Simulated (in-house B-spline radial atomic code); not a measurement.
# Es²⁺: a fraction of an electron removed from 4f, part 2 of 2

Aim: the energy of Es²⁺ as a fraction of an electron is removed from 4f, to see how far it bends away from a straight line.

Calculated with an in-house B-spline radial atomic code; scalar-relativistic (X2C) TPSS, spin-polarised. Aim: the energy of Es²⁺ as a fraction of an electron is removed from 4f, to see how far it bends away from a straight line.

**10. 0.78 electron removed from 4f**

Input settings:

```ini
Z = 99
electrons = 96.22
configuration = [Xe] 4f13.22 5d10 5f11 6s2 6p6
hamiltonian = x2c
method = tpss,tpss
spin_polarised = True
nucleus = fermi
rms_radius = 5.850476623640732
mass_number = 252
atomic_mass = 252.082979173
speed_of_light = 137.035999084
```

Main fields:

```text
{
  "status": "converged",
  "iterations": 10,
  "energy [hartree]": {"total": -33823.0796771, "kinetic": 43302.1083388, "nuclear": -88972.6106499, "coulomb": 12403.6094061, "xc": -556.18677212},
  "orbitals [hartree, bohr; first row names the columns]": [
    ["name", "occ", "eps", "<r>"],
    ["1s up", 1.0, -5086.324, 0.011208],
    ["1s down", 1.0, -5086.324, 0.011208],
    ["2s up", 1.0, -979.61154, 0.050024],
    ["2s down", 1.0, -979.61069, 0.050024],
    ["2p up", 3.0, -799.82557, 0.047745],
    ["2p down", 3.0, -799.82443, 0.047745],
    ["3s up", 1.0, -254.54649, 0.13141],
    ["3s down", 1.0, -254.49984, 0.13139],
    ["3p up", 3.0, -205.22641, 0.13671],
    ["3p down", 3.0, -205.17319, 0.13669],
    ["3d up", 5.0, -163.55522, 0.12613],
    ["3d down", 5.0, -163.5116, 0.1261],
    ["4s up", 1.0, -68.7797, 0.28338],
    ["4s down", 1.0, -68.713839, 0.28344],
    ["4p up", 3.0, -52.551477, 0.30653],
    ["4p down", 3.0, -52.491989, 0.30659],
    ["4d up", 5.0, -36.835897, 0.31846],
    ["4d down", 5.0, -36.776003, 0.31854],
    ["5s up", 1.0, -16.536062, 0.57637],
    ["5s down", 1.0, -16.475602, 0.57605],
    ["5p up", 3.0, -11.295353, 0.64809],
    ["5p down", 3.0, -11.226168, 0.64757],
    ["4f up", 7.0, -21.466262, 0.30822],
    ["4f down", 6.22, -21.391898, 0.30836],
    ["5d up", 5.0, -5.9498175, 0.75082],
    ["5d down", 5.0, -5.8706019, 0.75048],
    ["5f up", 7.0, -1.1867828, 1.0685],
    ["5f down", 4.0, -1.1118538, 1.0838],
    ["6s up", 1.0, -3.1029698, 1.2621],
    ["6s down", 1.0, -3.0391139, 1.2694],
    ["6p up", 3.0, -1.851625, 1.5598],
    ["6p down", 3.0, -1.8084244, 1.574]
  ],
  "sum_r [bohr^k]": {"-1": 955.4679, "1": 48.71292, "2": 49.30375},
  "energy_minus_base [hartree]": 16.2581616
}
```

Wall time 0.4 s (1 thread, shared host).

**11. 0.88 electron removed from 4f**

Changes to the settings of step 10:

```diff
@@ -1,4 +1,4 @@
 Z = 99
-electrons = 96.22
-configuration = [Xe] 4f13.22 5d10 5f11 6s2 6p6
+electrons = 96.12
+configuration = [Xe] 4f13.12 5d10 5f11 6s2 6p6
 hamiltonian = x2c
```

Main fields:

```text
{
  "status": "converged",
  "iterations": 10,
  "energy [hartree]": {"total": -33820.9333118, "kinetic": 43300.3517562, "nuclear": -88956.8443815, "coulomb": 12391.5342973, "xc": -555.974983769},
  "orbitals [hartree, bohr; first row names the columns]": [
    ["name", "occ", "eps", "<r>"],
    ["1s up", 1.0, -5086.4857, 0.011208],
    ["1s down", 1.0, -5086.4857, 0.011208],
    ["2s up", 1.0, -979.78109, 0.050024],
    ["2s down", 1.0, -979.78014, 0.050024],
    ["2p up", 3.0, -799.99469, 0.047745],
    ["2p down", 3.0, -799.99342, 0.047745],
    ["3s up", 1.0, -254.72672, 0.13141],
    ["3s down", 1.0, -254.67571, 0.13139],
    ["3p up", 3.0, -205.40645, 0.13671],
    ["3p down", 3.0, -205.34821, 0.13669],
    ["3d up", 5.0, -163.73489, 0.12613],
    ["3d down", 5.0, -163.68715, 0.1261],
    ["4s up", 1.0, -68.935429, 0.28332],
    ["4s down", 1.0, -68.862083, 0.28337],
    ["4p up", 3.0, -52.700626, 0.30642],
    ["4p down", 3.0, -52.6342, 0.30649],
    ["4d up", 5.0, -36.981986, 0.31829],
    ["4d down", 5.0, -36.915261, 0.31838],
    ["5s up", 1.0, -16.629235, 0.57592],
    ["5s down", 1.0, -16.566102, 0.57563],
    ["5p up", 3.0, -11.380504, 0.64745],
    ["5p down", 3.0, -11.309336, 0.64697],
    ["4f up", 7.0, -21.617811, 0.30794],
    ["4f down", 6.12, -21.535571, 0.30811],
    ["5d up", 5.0, -6.0269836, 0.74967],
    ["5d down", 5.0, -5.9462975, 0.7494],
    ["5f up", 7.0, -1.2509319, 1.0609],
    ["5f down", 4.0, -1.1749774, 1.0758],
    ["6s up", 1.0, -3.1604087, 1.2596],
    ["6s down", 1.0, -3.0961893, 1.267],
    ["6p up", 3.0, -1.903129, 1.5542],
    ["6p down", 3.0, -1.8597985, 1.5683]
  ],
  "sum_r [bohr^k]": {"-1": 955.3092, "1": 48.5369, "2": 48.87093},
  "energy_minus_base [hartree]": 18.4045269
}
```

Wall time 0.4 s (1 thread, shared host).

**12. 1 electron removed from 4f**

Changes to the settings of step 11:

```diff
@@ -1,4 +1,4 @@
 Z = 99
-electrons = 96.12
-configuration = [Xe] 4f13.12 5d10 5f11 6s2 6p6
+electrons = 96.0
+configuration = [Xe] 4f13 5d10 5f11 6s2 6p6
 hamiltonian = x2c
```

Main fields:

```text
{
  "status": "converged",
  "iterations": 10,
  "energy [hartree]": {"total": -33818.3386375, "kinetic": 43298.2272456, "nuclear": -88937.7941298, "coulomb": 12376.9479062, "xc": -555.719659491},
  "orbitals [hartree, bohr; first row names the columns]": [
    ["name", "occ", "eps", "<r>"],
    ["1s up", 1.0, -5086.6811, 0.011208],
    ["1s down", 1.0, -5086.6811, 0.011208],
    ["2s up", 1.0, -979.98593, 0.050024],
    ["2s down", 1.0, -979.98487, 0.050024],
    ["2p up", 3.0, -800.19901, 0.047746],
    ["2p down", 3.0, -800.1976, 0.047745],
    ["3s up", 1.0, -254.94442, 0.13141],
    ["3s down", 1.0, -254.88814, 0.13139],
    ["3p up", 3.0, -205.6239, 0.13671],
    ["3p down", 3.0, -205.55962, 0.13668],
    ["3d up", 5.0, -163.95191, 0.12613],
    ["3d down", 5.0, -163.8992, 0.1261],
    ["4s up", 1.0, -69.123539, 0.28323],
    ["4s down", 1.0, -69.041171, 0.2833],
    ["4p up", 3.0, -52.88082, 0.3063],
    ["4p down", 3.0, -52.806032, 0.30637],
    ["4d up", 5.0, -37.158517, 0.3181],
    ["4d down", 5.0, -37.083557, 0.3182],
    ["5s up", 1.0, -16.742149, 0.57538],
    ["5s down", 1.0, -16.675805, 0.57513],
    ["5p up", 3.0, -11.483779, 0.64668],
    ["5p down", 3.0, -11.410231, 0.64625],
    ["4f up", 7.0, -21.800966, 0.30761],
    ["4f down", 6.0, -21.709224, 0.3078],
    ["5d up", 5.0, -6.1206639, 0.74829],
    ["5d down", 5.0, -6.0382107, 0.7481],
    ["5f up", 7.0, -1.3290276, 1.0522],
    ["5f down", 4.0, -1.2518333, 1.0666],
    ["6s up", 1.0, -3.2301258, 1.2565],
    ["6s down", 1.0, -3.1654714, 1.264],
    ["6p up", 3.0, -1.9656284, 1.5475],
    ["6p down", 3.0, -1.922137, 1.5614]
  ],
  "sum_r [bohr^k]": {"-1": 955.1175, "1": 48.32924, "2": 48.36726},
  "energy_minus_base [hartree]": 20.9992012
}
```

It took 0.39 s on 1 thread, shared host.

**13. Energy against the fraction**

This closing draws on all 2 parts.

| fraction | energy change (eV) | less the straight line (eV) | level 4f down (eV) | sum of <r²> (bohr²) |
| --- | --- | --- | --- | --- |
| 0 | 0.0000 | 0.0000 | -552.57 | 53.213 |
| 0.12 | 66.5737 | -1.9964 | -557.00 | 52.535 |
| 0.24 | 133.6809 | -3.4593 | -561.47 | 51.890 |
| 0.3 | 167.4363 | -3.9890 | -563.72 | 51.578 |
| 0.42 | 235.3539 | -4.6414 | -568.25 | 50.975 |
| 0.5 | 280.9358 | -4.7728 | -571.30 | 50.587 |
| 0.54 | 303.8184 | -4.7470 | -572.83 | 50.397 |
| 0.66 | 372.8345 | -4.3010 | -577.45 | 49.840 |
| 0.78 | 442.4071 | -3.2984 | -582.10 | 49.304 |
| 0.88 | 500.8127 | -2.0346 | -586.01 | 48.871 |
| 1 | 571.4174 | 0.0000 | -590.74 | 48.367 |

From fraction 0 to 1 the energy changes by 571.417 eV. It sags under the straight line by up to 4.77 eV (at 0.5). Slater's transition state, the slope from the orbital energy at fraction 0.5 (Janak's theorem), gives 571.299 eV for the whole step.
